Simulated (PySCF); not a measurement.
# Fr2: the SCF solver's settings

Do solver options change the result for Fr2, or only the number of cycles?

Program: PySCF 2.14.0. Level of theory: each script names its method and basis. These are calculated values, not measurements.

4 further runs of the same task are left out: 4 that didn't finish.

**1. Starting geometry**

Fr2: 2 atoms, charge 0, spin multiplicity 1.

No contacts short enough for the rule that draws bonds.

**2. The run that the others are compared with**

File input.py:

```python
from pyscf import gto, scf

mol = gto.M(
    atom='Fr 0 0 0; Fr 0 0 4.41',
    basis='crenbl',
    ecp={'Fr': 'crenbl'},
    charge=0,
    spin=0,
    symmetry=True,
    verbose=4,
)
mf = scf.RHF(mol)
mf.kernel()
mf.nuc_grad_method().kernel()
mf.dip_moment()
print('orbital energies (hartree):', mf.mo_energy[..., max(0, mol.nelec[1]-3):mol.nelec[0]+3].round(4))
```

Launch:

```
$ OMP_NUM_THREADS=1 python input.py
```

The log of this run is left out.

In short: E(SCF) = -37.872273 Eh, 9 cycles, μ = 0.00 D, gradient on the second atom -0.0056 Eh/bohr.

The bond length is a typed value, not an optimised one.

**3. Smearing width 0.2 hartree**

Variant 1 changes smearing width: none → 0.2 hartree; step after the SCF: gradient → none.

Changes to input.py since step 2:

```diff
@@ -12,4 +12,4 @@
 mf = scf.RHF(mol)
+mf = scf.addons.smearing_(mf, sigma=0.2, method='fermi')
 mf.kernel()
-mf.nuc_grad_method().kernel()
 mf.dip_moment()
```

Launch:

```
$ OMP_NUM_THREADS=1 python input.py
```

Log:

```text
PySCF version 2.14.0

[INPUT] verbose = 4
[INPUT] num. atoms = 2
[INPUT] num. electrons = 18
[INPUT] charge = 0
[INPUT] spin (= nelec alpha-beta = 2S) = 0
[INPUT] symmetry True subgroup None
[INPUT] Mole.unit = angstrom
[INPUT] Symbol           X                Y                Z      unit          X                Y                Z       unit  Magmom
[INPUT]  1 Fr     0.000000000000   0.000000000000   0.000000000000 AA    0.000000000000   0.000000000000   0.000000000000 Bohr   0.0
[INPUT]  2 Fr     0.000000000000   0.000000000000   4.410000000000 AA    0.000000000000   0.000000000000   8.333692209332 Bohr   0.0

nuclear repulsion = 9.71958142506123
point group symmetry = Dooh
symmetry origin: [0.        0.        4.1668461]
symmetry axis x: [1. 0. 0.]
symmetry axis y: [0. 1. 0.]
symmetry axis z: [0. 0. 1.]
num. orbitals of irrep A1g = 14
num. orbitals of irrep E1gx = 9
num. orbitals of irrep E1gy = 9
num. orbitals of irrep A1u = 14
num. orbitals of irrep E1uy = 9
num. orbitals of irrep E1ux = 9
num. orbitals of irrep E2gx = 4
num. orbitals of irrep E2gy = 4
num. orbitals of irrep E2uy = 4
num. orbitals of irrep E2ux = 4
number of shells = 28
number of NR pGTOs = 80
number of NR cGTOs = 80
basis = crenbl
ecp = {'Fr': 'crenbl'}

******** <class 'pyscf.scf.smearing.SmearingSymAdaptedRHF'> ********
method = SmearingSymAdaptedRHF
initial guess = minao
damping factor = 0
level_shift factor = 0
DIIS = <class 'pyscf.scf.diis.CDIIS'>
diis_start_cycle = 1
diis_space = 8
diis_damp = 0
SCF conv_tol = 1e-09
SCF conv_tol_grad = None
SCF max_cycles = 50
direct_scf = True
direct_scf_tol = 1e-13
Freeze 0 electrons in irreps []
    18 free electrons in irreps A1g E1gx E1gy A1u E1uy E1ux E2gx E2gy E2uy E2ux
Set gradient conv threshold to 3.16228e-05
Initial guess from minao.
init E= -21.781923720925
    sigma = 0.2  Optimized mu = -0.5336424542  entropy = 22.7672981518
    Total E(T) = -35.4922583286555  Free energy = -40.0457179590218  E0 = -37.7689881438386
cycle= 1 E= -35.4922583286555  delta_E= -13.7  |g|= 0.426  |ddm|= 78.1
    sigma = 0.2  Optimized mu = -0.522828487438  entropy = 21.7064781468
    Total E(T) = -35.7600293051526  Free energy = -40.1013249345193  E0 = -37.9306771198359
cycle= 2 E= -35.7600293051526  delta_E= -0.268  |g|= 0.161  |ddm|= 11.5
    sigma = 0.2  Optimized mu = -0.479483147872  entropy = 23.0779960649
    Total E(T) = -35.4908493656652  Free energy = -40.106448578636  E0 = -37.7986489721506
cycle= 3 E= -35.4908493656652  delta_E= 0.269  |g|= 0.104  |ddm|= 6.86
    sigma = 0.2  Optimized mu = -0.496877871138  entropy = 22.6289083608
    Total E(T) = -35.5850158776793  Free energy = -40.1107975498318  E0 = -37.8479067137555
cycle= 4 E= -35.5850158776793  delta_E= -0.0942  |g|= 0.00664  |ddm|= 2.62
    sigma = 0.2  Optimized mu = -0.497444997598  entropy = 22.6166447325
    Total E(T) = -35.5874827001529  Free energy = -40.1108116466597  E0 = -37.8491471734063
cycle= 5 E= -35.5874827001529  delta_E= -0.00247  |g|= 0.00212  |ddm|= 0.131
    sigma = 0.2  Optimized mu = -0.497615616482  entropy = 22.6145633612
    Total E(T) = -35.5879002807841  Free energy = -40.1108129530187  E0 = -37.8493566169014
cycle= 6 E= -35.5879002807841  delta_E= -0.000418  |g|= 0.00039  |ddm|= 0.0249
    sigma = 0.2  Optimized mu = -0.497703273175  entropy = 22.6127060138
    Total E(T) = -35.5882718163778  Free energy = -40.1108130191417  E0 = -37.8495424177598
cycle= 7 E= -35.5882718163778  delta_E= -0.000372  |g|= 2.27e-05  |ddm|= 0.0122
    sigma = 0.2  Optimized mu = -0.497696987558  entropy = 22.6128389526
    Total E(T) = -35.5882452288677  Free energy = -40.1108130193893  E0 = -37.8495291241285
cycle= 8 E= -35.5882452288677  delta_E= 2.66e-05  |g|= 3.24e-06  |ddm|= 0.000771
    sigma = 0.2  Optimized mu = -0.497697734293  entropy = 22.6128231445
    Total E(T) = -35.5882483904894  Free energy = -40.110813019394  E0 = -37.8495307049417
cycle= 9 E= -35.5882483904894  delta_E= -3.16e-06  |g|= 1.25e-07  |ddm|= 9.8e-05
    sigma = 0.2  Optimized mu = -0.497697708785  entropy = 22.6128236475
    Total E(T) = -35.5882482898855  Free energy = -40.1108130193945  E0 = -37.84953065464
cycle= 10 E= -35.5882482898855  delta_E= 1.01e-07  |g|= 9.7e-09  |ddm|= 4.02e-06
    sigma = 0.2  Optimized mu = -0.497697707455  entropy = 22.6128236772
    Total E(T) = -35.5882482839508  Free energy = -40.1108130193942  E0 = -37.8495306516725
cycle= 11 E= -35.5882482839508  delta_E= 5.93e-09  |g|= 3.52e-09  |ddm|= 2.08e-07
    sigma = 0.2  Optimized mu = -0.497697709195  entropy = 22.6128236409
    Total E(T) = -35.5882482912103  Free energy = -40.1108130193942  E0 = -37.8495306553023
cycle= 12 E= -35.5882482912103  delta_E= -7.26e-09  |g|= 7.34e-09  |ddm|= 2.1e-07
    sigma = 0.2  Optimized mu = -0.497697708278  entropy = 22.6128236611
    Total E(T) = -35.5882482871729  Free energy = -40.1108130193945  E0 = -37.8495306532837
cycle= 13 E= -35.5882482871729  delta_E= 4.04e-09  |g|= 2.7e-09  |ddm|= 1.35e-07
    sigma = 0.2  Optimized mu = -0.497697708719  entropy = 22.6128236514
    Total E(T) = -35.5882482891116  Free energy = -40.1108130193944  E0 = -37.849530654253
cycle= 14 E= -35.5882482891116  delta_E= -1.94e-09  |g|= 4.78e-09  |ddm|= 6.34e-08
    sigma = 0.2  Optimized mu = -0.49769770883  entropy = 22.6128236547
    Total E(T) = -35.5882482884616  Free energy = -40.1108130193944  E0 = -37.849530653928
cycle= 15 E= -35.5882482884616  delta_E= 6.5e-10  |g|= 5.83e-09  |ddm|= 2.95e-08
    sigma = 0.2  Optimized mu = -0.497697707124  entropy = 22.6128236904
    Total E(T) = -35.5882482813114  Free energy = -40.1108130193943  E0 = -37.8495306503529
Extra cycle  E= -35.5882482813114  delta_E= 7.15e-09  |g|= 4.09e-09  |ddm|= 2.54e-07
converged SCF energy = -35.5882482813114
Dipole moment(X, Y, Z, Debye):  0.00000,  0.00000,  0.00000
orbital energies (hartree): [-0.7693 -0.7693 -0.1187 -0.0588 -0.0464 -0.0464]
```

Wall time 1.4 s (1 thread of Arm Neoverse V1, shared host).

The smearing width (0.2 hartree) was meant as a poor choice, so the numbers below may not describe Fr2 as the base run means it. Result: E(SCF) = -35.588248 Eh, 15 cycles, μ = 0.00 D.

The energy is that at the smeared occupations, without the entropy term.

**4. DIIS space 2**

Variant 2 changes DIIS space: default → 2.

Changes to input.py since step 2:

```diff
@@ -12,2 +12,3 @@
 mf = scf.RHF(mol)
+mf.diis_space = 2
 mf.kernel()
```

Launch:

```
$ OMP_NUM_THREADS=1 python input.py
```

Log, shortened:

```text
[lines on the frontier levels of each cycle are left out]
[... 35 set-up lines left out, the same as in an earlier log ...]
******** <class 'pyscf.scf.hf_symm.SymAdaptedRHF'> ********
method = SymAdaptedRHF
[... 5 set-up lines left out, the same as in an earlier log ...]
diis_space = 2
[... 10 set-up lines left out, the same as in an earlier log ...]
init E= -21.781923720925
cycle= 1 E= -37.8266662949943  delta_E=  -16  |g|= 0.706  |ddm|= 71.1
cycle= 2 E= -37.8705948372382  delta_E= -0.0439  |g|= 0.0795  |ddm|= 10.5
cycle= 3 E= -37.8719399226753  delta_E= -0.00135  |g|= 0.031  |ddm|= 1.58
cycle= 4 E= -37.8722606245114  delta_E= -0.000321  |g|= 0.00387  |ddm|= 0.196
cycle= 5 E= -37.8722706679764  delta_E= -1e-05  |g|= 0.000725  |ddm|= 0.0527
cycle= 6 E= -37.8722724535749  delta_E= -1.79e-06  |g|= 0.00036  |ddm|= 0.0114
cycle= 7 E= -37.8722729925881  delta_E= -5.39e-07  |g|= 9.4e-05  |ddm|= 0.00884
cycle= 8 E= -37.8722730095689  delta_E= -1.7e-08  |g|= 4.38e-05  |ddm|= 0.00133
cycle= 9 E= -37.8722730113776  delta_E= -1.81e-09  |g|= 1.94e-05  |ddm|= 0.000291
cycle= 10 E= -37.8722730122469  delta_E= -8.69e-10  |g|= 1.04e-05  |ddm|= 0.000234
Extra cycle  E= -37.872273012502  delta_E= -2.55e-10  |g|= 5.28e-06  |ddm|= 0.000104
converged SCF energy = -37.872273012502

******** <class 'pyscf.grad.rhf.Gradients'> for <class 'pyscf.scf.hf_symm.SymAdaptedRHF'> ********
unit = Eh/Bohr

WARN: Unable to to identify input symmetry using original axes.
Different symmetry axes will be used.

--------------- SymAdaptedRHF gradients ---------------
         x                y                z
0 Fr     0.0000000000     0.0000000000     0.0055715404
1 Fr     0.0000000000     0.0000000000    -0.0055715404
----------------------------------------------
Dipole moment(X, Y, Z, Debye):  0.00000,  0.00000,  0.00000
orbital energies (hartree): [-0.6147 -0.6094 -0.118   0.0056  0.0295  0.0295]
```

It took 3.2 s on 1 thread of Arm Neoverse V1, shared host.

Outcome: E(SCF) = -37.872273 Eh (no change), 10 cycles, μ = 0.00 D, gradient on the second atom -0.0056 Eh/bohr.

**5. Smearing width 0.001 hartree**

Variant 3 changes smearing width: none → 0.001 hartree; step after the SCF: gradient → none.

Changes to input.py since step 2:

```diff
@@ -12,4 +12,4 @@
 mf = scf.RHF(mol)
+mf = scf.addons.smearing_(mf, sigma=0.001, method='fermi')
 mf.kernel()
-mf.nuc_grad_method().kernel()
 mf.dip_moment()
```

Launch:

```
$ OMP_NUM_THREADS=1 python input.py
```

Log:

```text
[... 53 set-up lines left out, the same as in an earlier log ...]
init E= -21.781923720925
    sigma = 0.001  Optimized mu = -0.173404297593  entropy = -0
    Total E(T) = -37.8266662949943  Free energy = -37.8266662949943  E0 = -37.8266662949943
cycle= 1 E= -37.8266662949943  delta_E=  -16  |g|= 0.487  |ddm|= 71.1
    sigma = 0.001  Optimized mu = -0.0402326964017  entropy = -0
    Total E(T) = -37.8705948372382  Free energy = -37.8705948372382  E0 = -37.8705948372382
cycle= 2 E= -37.8705948372382  delta_E= -0.0439  |g|= 0.0901  |ddm|= 10.5
    sigma = 0.001  Optimized mu = -0.067925935276  entropy = -0
    Total E(T) = -37.8719399226753  Free energy = -37.8719399226753  E0 = -37.8719399226753
cycle= 3 E= -37.8719399226753  delta_E= -0.00135  |g|= 0.0414  |ddm|= 1.58
    sigma = 0.001  Optimized mu = -0.0646679325798  entropy = -0
    Total E(T) = -37.8722643506239  Free energy = -37.8722643506239  E0 = -37.8722643506239
cycle= 4 E= -37.8722643506239  delta_E= -0.000324  |g|= 0.00174  |ddm|= 0.212
    sigma = 0.001  Optimized mu = -0.0655562631765  entropy = -0
    Total E(T) = -37.8722713827026  Free energy = -37.8722713827026  E0 = -37.8722713827026
cycle= 5 E= -37.8722713827026  delta_E= -7.03e-06  |g|= 0.000371  |ddm|= 0.039
    sigma = 0.001  Optimized mu = -0.0658285011048  entropy = -0
    Total E(T) = -37.8722729126833  Free energy = -37.8722729126833  E0 = -37.8722729126833
cycle= 6 E= -37.8722729126833  delta_E= -1.53e-06  |g|= 8.94e-05  |ddm|= 0.0165
    sigma = 0.001  Optimized mu = -0.0658641845537  entropy = -0
    Total E(T) = -37.8722730112432  Free energy = -37.8722730112432  E0 = -37.8722730112432
cycle= 7 E= -37.8722730112432  delta_E= -9.86e-08  |g|= 1.36e-05  |ddm|= 0.00403
    sigma = 0.001  Optimized mu = -0.0658672994459  entropy = -0
    Total E(T) = -37.872273012572  Free energy = -37.872273012572  E0 = -37.872273012572
cycle= 8 E= -37.872273012572  delta_E= -1.33e-09  |g|= 2.74e-06  |ddm|= 0.00128
    sigma = 0.001  Optimized mu = -0.0658653241961  entropy = -0
    Total E(T) = -37.8722730126025  Free energy = -37.8722730126025  E0 = -37.8722730126025
cycle= 9 E= -37.8722730126025  delta_E= -3.06e-11  |g|= 7.32e-07  |ddm|= 9.68e-05
    sigma = 0.001  Optimized mu = -0.0658657635008  entropy = -0
    Total E(T) = -37.8722730126031  Free energy = -37.8722730126031  E0 = -37.8722730126031
Extra cycle  E= -37.8722730126031  delta_E= -5.68e-13  |g|= 1.87e-07  |ddm|= 2.26e-05
converged SCF energy = -37.8722730126031
Dipole moment(X, Y, Z, Debye):  0.00000,  0.00000,  0.00000
orbital energies (hartree): [-0.6147 -0.6094 -0.118   0.0056  0.0295  0.0295]
```

It took 1.2 s on 1 thread of Arm Neoverse V1, shared host.

Outcome: E(SCF) = -37.872273 Eh (no change), 9 cycles, μ = 0.00 D.

The energy is that at the smeared occupations, without the entropy term.

**6. Point-group symmetry off**

Variant 4 changes point-group symmetry: on → off.

Changes to input.py since step 2:

```diff
@@ -8,3 +8,2 @@
     spin=0,
-    symmetry=True,
     verbose=4,
```

Launch:

```
$ OMP_NUM_THREADS=1 python input.py
```

Log, shortened:

```text
[lines on the frontier levels of each cycle are left out]
[... 7 set-up lines left out, the same as in an earlier log ...]
[INPUT] symmetry False subgroup None
[... 12 set-up lines left out, the same as in an earlier log ...]
******** <class 'pyscf.scf.hf.RHF'> ********
method = RHF
[... 14 set-up lines left out, the same as in an earlier log ...]
init E= -21.781923720925
cycle= 1 E= -37.8266662949942  delta_E=  -16  |g|= 0.706  |ddm|= 71.1
cycle= 2 E= -37.8705948372381  delta_E= -0.0439  |g|= 0.0795  |ddm|= 10.5
cycle= 3 E= -37.8719399226752  delta_E= -0.00135  |g|= 0.031  |ddm|= 1.58
cycle= 4 E= -37.8722643506239  delta_E= -0.000324  |g|= 0.00184  |ddm|= 0.212
cycle= 5 E= -37.8722713827027  delta_E= -7.03e-06  |g|= 0.000592  |ddm|= 0.039
cycle= 6 E= -37.8722729126833  delta_E= -1.53e-06  |g|= 0.000163  |ddm|= 0.0165
cycle= 7 E= -37.8722730112432  delta_E= -9.86e-08  |g|= 2.43e-05  |ddm|= 0.00403
cycle= 8 E= -37.8722730125718  delta_E= -1.33e-09  |g|= 3.64e-06  |ddm|= 0.00128
cycle= 9 E= -37.8722730126023  delta_E= -3.05e-11  |g|= 7.83e-07  |ddm|= 9.68e-05
Extra cycle  E= -37.8722730126031  delta_E= -7.96e-13  |g|= 3.21e-07  |ddm|= 2.26e-05
converged SCF energy = -37.8722730126031

******** <class 'pyscf.grad.rhf.Gradients'> for <class 'pyscf.scf.hf.RHF'> ********
unit = Eh/Bohr
--------------- RHF gradients ---------------
         x                y                z
0 Fr    -0.0000000000     0.0000000000     0.0055714823
1 Fr     0.0000000000    -0.0000000000    -0.0055714823
----------------------------------------------
Dipole moment(X, Y, Z, Debye): -0.00000,  0.00000,  0.00000
orbital energies (hartree): [-0.6147 -0.6094 -0.118   0.0056  0.0295  0.0295]
```

It took 3.2 s on 1 thread of Arm Neoverse V1, shared host.

Outcome: E(SCF) = -37.872273 Eh (no change), 9 cycles, μ = 0.00 D, gradient on the second atom -0.0056 Eh/bohr.

**7. Damping 0.95**

Variant 5 changes damping: none → 0.95.

Changes to input.py since step 2:

```diff
@@ -12,2 +12,4 @@
 mf = scf.RHF(mol)
+mf.damp = 0.95
+mf.diis_start_cycle = 8
 mf.kernel()
```

Launch:

```
$ OMP_NUM_THREADS=1 python input.py
```

Log, shortened:

```text
[lines on the frontier levels of each cycle are left out]
[... 38 set-up lines left out, the same as in an earlier log ...]
damping factor = 0.95
[... 2 set-up lines left out, the same as in an earlier log ...]
diis_start_cycle = 8
[... 11 set-up lines left out, the same as in an earlier log ...]
init E= -21.781923720925
cycle= 1 E= -37.8266662949943  delta_E=  -16  |g|= 0.706  |ddm|= 71.1
cycle= 2 E= -37.8311791454095  delta_E= -0.00451  |g|= 0.671  |ddm|= 0.52
cycle= 3 E= -37.835219947233  delta_E= -0.00404  |g|= 0.638  |ddm|= 0.497
cycle= 4 E= -37.8388418972085  delta_E= -0.00362  |g|= 0.607  |ddm|= 0.475
cycle= 5 E= -37.8420915944511  delta_E= -0.00325  |g|= 0.578  |ddm|= 0.454
cycle= 6 E= -37.8450099592008  delta_E= -0.00292  |g|= 0.549  |ddm|= 0.435
cycle= 7 E= -37.8476330057645  delta_E= -0.00262  |g|= 0.523  |ddm|= 0.416
cycle= 8 E= -37.8715341423539  delta_E= -0.0239  |g|= 0.0532  |ddm|= 8.19
cycle= 9 E= -37.87215879579  delta_E= -0.000625  |g|= 0.0175  |ddm|= 1.16
cycle= 10 E= -37.8722654660532  delta_E= -0.000107  |g|= 0.00306  |ddm|= 0.16
cycle= 11 E= -37.8722718799662  delta_E= -6.41e-06  |g|= 0.000489  |ddm|= 0.0414
cycle= 12 E= -37.8722729254033  delta_E= -1.05e-06  |g|= 0.000145  |ddm|= 0.0136
cycle= 13 E= -37.8722730114735  delta_E= -8.61e-08  |g|= 2.14e-05  |ddm|= 0.00404
cycle= 14 E= -37.8722730125797  delta_E= -1.11e-09  |g|= 3.25e-06  |ddm|= 0.00111
cycle= 15 E= -37.8722730126025  delta_E= -2.29e-11  |g|= 6.14e-07  |ddm|= 8.32e-05
Extra cycle  E= -37.8722730126033  delta_E= -8.38e-13  |g|= 2.59e-07  |ddm|= 2e-05
converged SCF energy = -37.8722730126033

******** <class 'pyscf.grad.rhf.Gradients'> for <class 'pyscf.scf.hf_symm.SymAdaptedRHF'> ********
unit = Eh/Bohr

WARN: Unable to to identify input symmetry using original axes.
Different symmetry axes will be used.

--------------- SymAdaptedRHF gradients ---------------
         x                y                z
0 Fr     0.0000000000     0.0000000000     0.0055714801
1 Fr     0.0000000000     0.0000000000    -0.0055714801
----------------------------------------------
Dipole moment(X, Y, Z, Debye):  0.00000,  0.00000,  0.00000
orbital energies (hartree): [-0.6147 -0.6094 -0.118   0.0056  0.0295  0.0295]
```

Run time: 3.4 s. Hardware: 1 thread of Arm Neoverse V1, shared host.

Result: E(SCF) = -37.872273 Eh (no change), 15 cycles, μ = 0.00 D, gradient on the second atom -0.0056 Eh/bohr.

The script also starts DIIS later, which adds to the count of cycles.

**8. Smearing width 0.01 hartree**

Variant 6 changes smearing width: none → 0.01 hartree; step after the SCF: gradient → none.

Changes to input.py since step 2:

```diff
@@ -12,4 +12,4 @@
 mf = scf.RHF(mol)
+mf = scf.addons.smearing_(mf, sigma=0.01, method='fermi')
 mf.kernel()
-mf.nuc_grad_method().kernel()
 mf.dip_moment()
```

Launch:

```
$ OMP_NUM_THREADS=1 python input.py
```

Log:

```text
[... 53 set-up lines left out, the same as in an earlier log ...]
init E= -21.781923720925
    sigma = 0.01  Optimized mu = -0.171713131401  entropy = 0.201672611143
    Total E(T) = -37.8244546237605  Free energy = -37.8264713498719  E0 = -37.8254629868162
cycle= 1 E= -37.8244546237605  delta_E=  -16  |g|= 0.486  |ddm|= 71.1
    sigma = 0.01  Optimized mu = -0.0484848213907  entropy = 0.104436054076
    Total E(T) = -37.8696636855581  Free energy = -37.8707080460988  E0 = -37.8701858658284
cycle= 2 E= -37.8696636855581  delta_E= -0.0452  |g|= 0.0891  |ddm|= 10.5
    sigma = 0.01  Optimized mu = -0.058486467733  entropy = 0.0630842324742
    Total E(T) = -37.8714032802624  Free energy = -37.8720341225872  E0 = -37.8717187014248
cycle= 3 E= -37.8714032802624  delta_E= -0.00174  |g|= 0.0412  |ddm|= 1.58
    sigma = 0.01  Optimized mu = -0.0569980690791  entropy = 0.0703094579703
    Total E(T) = -37.8716546775256  Free energy = -37.8723577721053  E0 = -37.8720062248154
cycle= 4 E= -37.8716546775256  delta_E= -0.000251  |g|= 0.0017  |ddm|= 0.208
    sigma = 0.01  Optimized mu = -0.0572687488719  entropy = 0.0699100933904
    Total E(T) = -37.8716655224249  Free energy = -37.8723646233588  E0 = -37.8720150728919
cycle= 5 E= -37.8716655224249  delta_E= -1.08e-05  |g|= 0.000362  |ddm|= 0.0386
    sigma = 0.01  Optimized mu = -0.0573307953785  entropy = 0.0699149423884
    Total E(T) = -37.8716669430699  Free energy = -37.8723660924937  E0 = -37.8720165177818
cycle= 6 E= -37.8716669430699  delta_E= -1.42e-06  |g|= 8.83e-05  |ddm|= 0.0161
    sigma = 0.01  Optimized mu = -0.0573329400177  entropy = 0.0699322457571
    Total E(T) = -37.8716668684806  Free energy = -37.8723661909382  E0 = -37.8720165297094
cycle= 7 E= -37.8716668684806  delta_E= 7.46e-08  |g|= 1.43e-05  |ddm|= 0.00404
    sigma = 0.01  Optimized mu = -0.0573324449828  entropy = 0.0699329050741
    Total E(T) = -37.8716668631827  Free energy = -37.8723661922334  E0 = -37.8720165277081
cycle= 8 E= -37.8716668631827  delta_E= 5.3e-09  |g|= 3.3e-06  |ddm|= 0.00124
    sigma = 0.01  Optimized mu = -0.0573320653259  entropy = 0.0699334438123
    Total E(T) = -37.871666857833  Free energy = -37.8723661922711  E0 = -37.872016525052
cycle= 9 E= -37.871666857833  delta_E= 5.35e-09  |g|= 7.73e-07  |ddm|= 0.000108
    sigma = 0.01  Optimized mu = -0.0573322069626  entropy = 0.069933456722
    Total E(T) = -37.8716668577055  Free energy = -37.8723661922727  E0 = -37.8720165249891
cycle= 10 E= -37.8716668577055  delta_E= 1.27e-10  |g|= 1.68e-07  |ddm|= 3.02e-05
    sigma = 0.01  Optimized mu = -0.0573322309795  entropy = 0.0699335054192
    Total E(T) = -37.8716668572187  Free energy = -37.8723661922729  E0 = -37.8720165247458
Extra cycle  E= -37.8716668572187  delta_E= 4.87e-10  |g|= 6.96e-08  |ddm|= 4.71e-06
converged SCF energy = -37.8716668572187
Dipole moment(X, Y, Z, Debye):  0.00000,  0.00000,  0.00000
orbital energies (hartree): [-0.6149 -0.6095 -0.1179  0.0054  0.0294  0.0294]
```

Run time: 1.3 s. Hardware: 1 thread of Arm Neoverse V1, shared host.

Outcome: E(SCF) = -37.871667 Eh (+0.0165 eV from the base), 10 cycles, μ = 0.00 D.

The energy is that at the smeared occupations, without the entropy term.

**9. All runs together**

```tsv
run	E(SCF) (hartree)	from base (eV)	cycles	gap (eV)
base	-37.872273	0	9	3.36
smearing width 0.2 hartree (poor choice)	-35.588248	not comparable	15	n/a
DIIS space 2	-37.872273	0.0000	10	3.36
smearing width 0.001 hartree	-37.872273	0.0000	9	n/a
point-group symmetry off	-37.872273	0.0000	9	3.36
damping 0.95	-37.872273	0.0000	15	3.36
smearing width 0.01 hartree	-37.871667	+0.0165	10	n/a
```

Wall time on 1 thread of Arm Neoverse V1, shared host, start-up included: base 3.2 s; smearing width 0.2 hartree (poor choice) 1.4 s; DIIS space 2 3.2 s; smearing width 0.001 hartree 1.2 s; point-group symmetry off 3.2 s; damping 0.95 3.4 s; smearing width 0.01 hartree 1.3 s.

Distance from each run's final energy (log10 hartree) by cycle:

```tsv
run	cycle 1	cycle 2	cycle 3	cycle 5	cycle 8	cycle 12
base	-1.3	-2.8	-3.5	-5.8	-10.5	done
smearing width 0.2 hartree (poor choice)	-1.0	-0.8	-1.0	-3.1	-5.5	-8.0
DIIS space 2	-1.3	-2.8	-3.5	-5.6	-8.5	done
smearing width 0.001 hartree	-1.3	-2.8	-3.5	-5.8	-10.5	done
point-group symmetry off	-1.3	-2.8	-3.5	-5.8	-10.5	done
damping 0.95	-1.3	-1.4	-1.4	-1.5	-3.1	-7.1
smearing width 0.01 hartree	-1.3	-2.7	-3.6	-5.9	-8.2	done
```

With DIIS space 2 or smearing width 0.001 hartree or point-group symmetry off or damping 0.95 the SCF ends at the base energy. The base needs 9 cycles and the run with damping 0.95 needs 15. Rows marked «poor choice» come from settings spoiled on purpose.
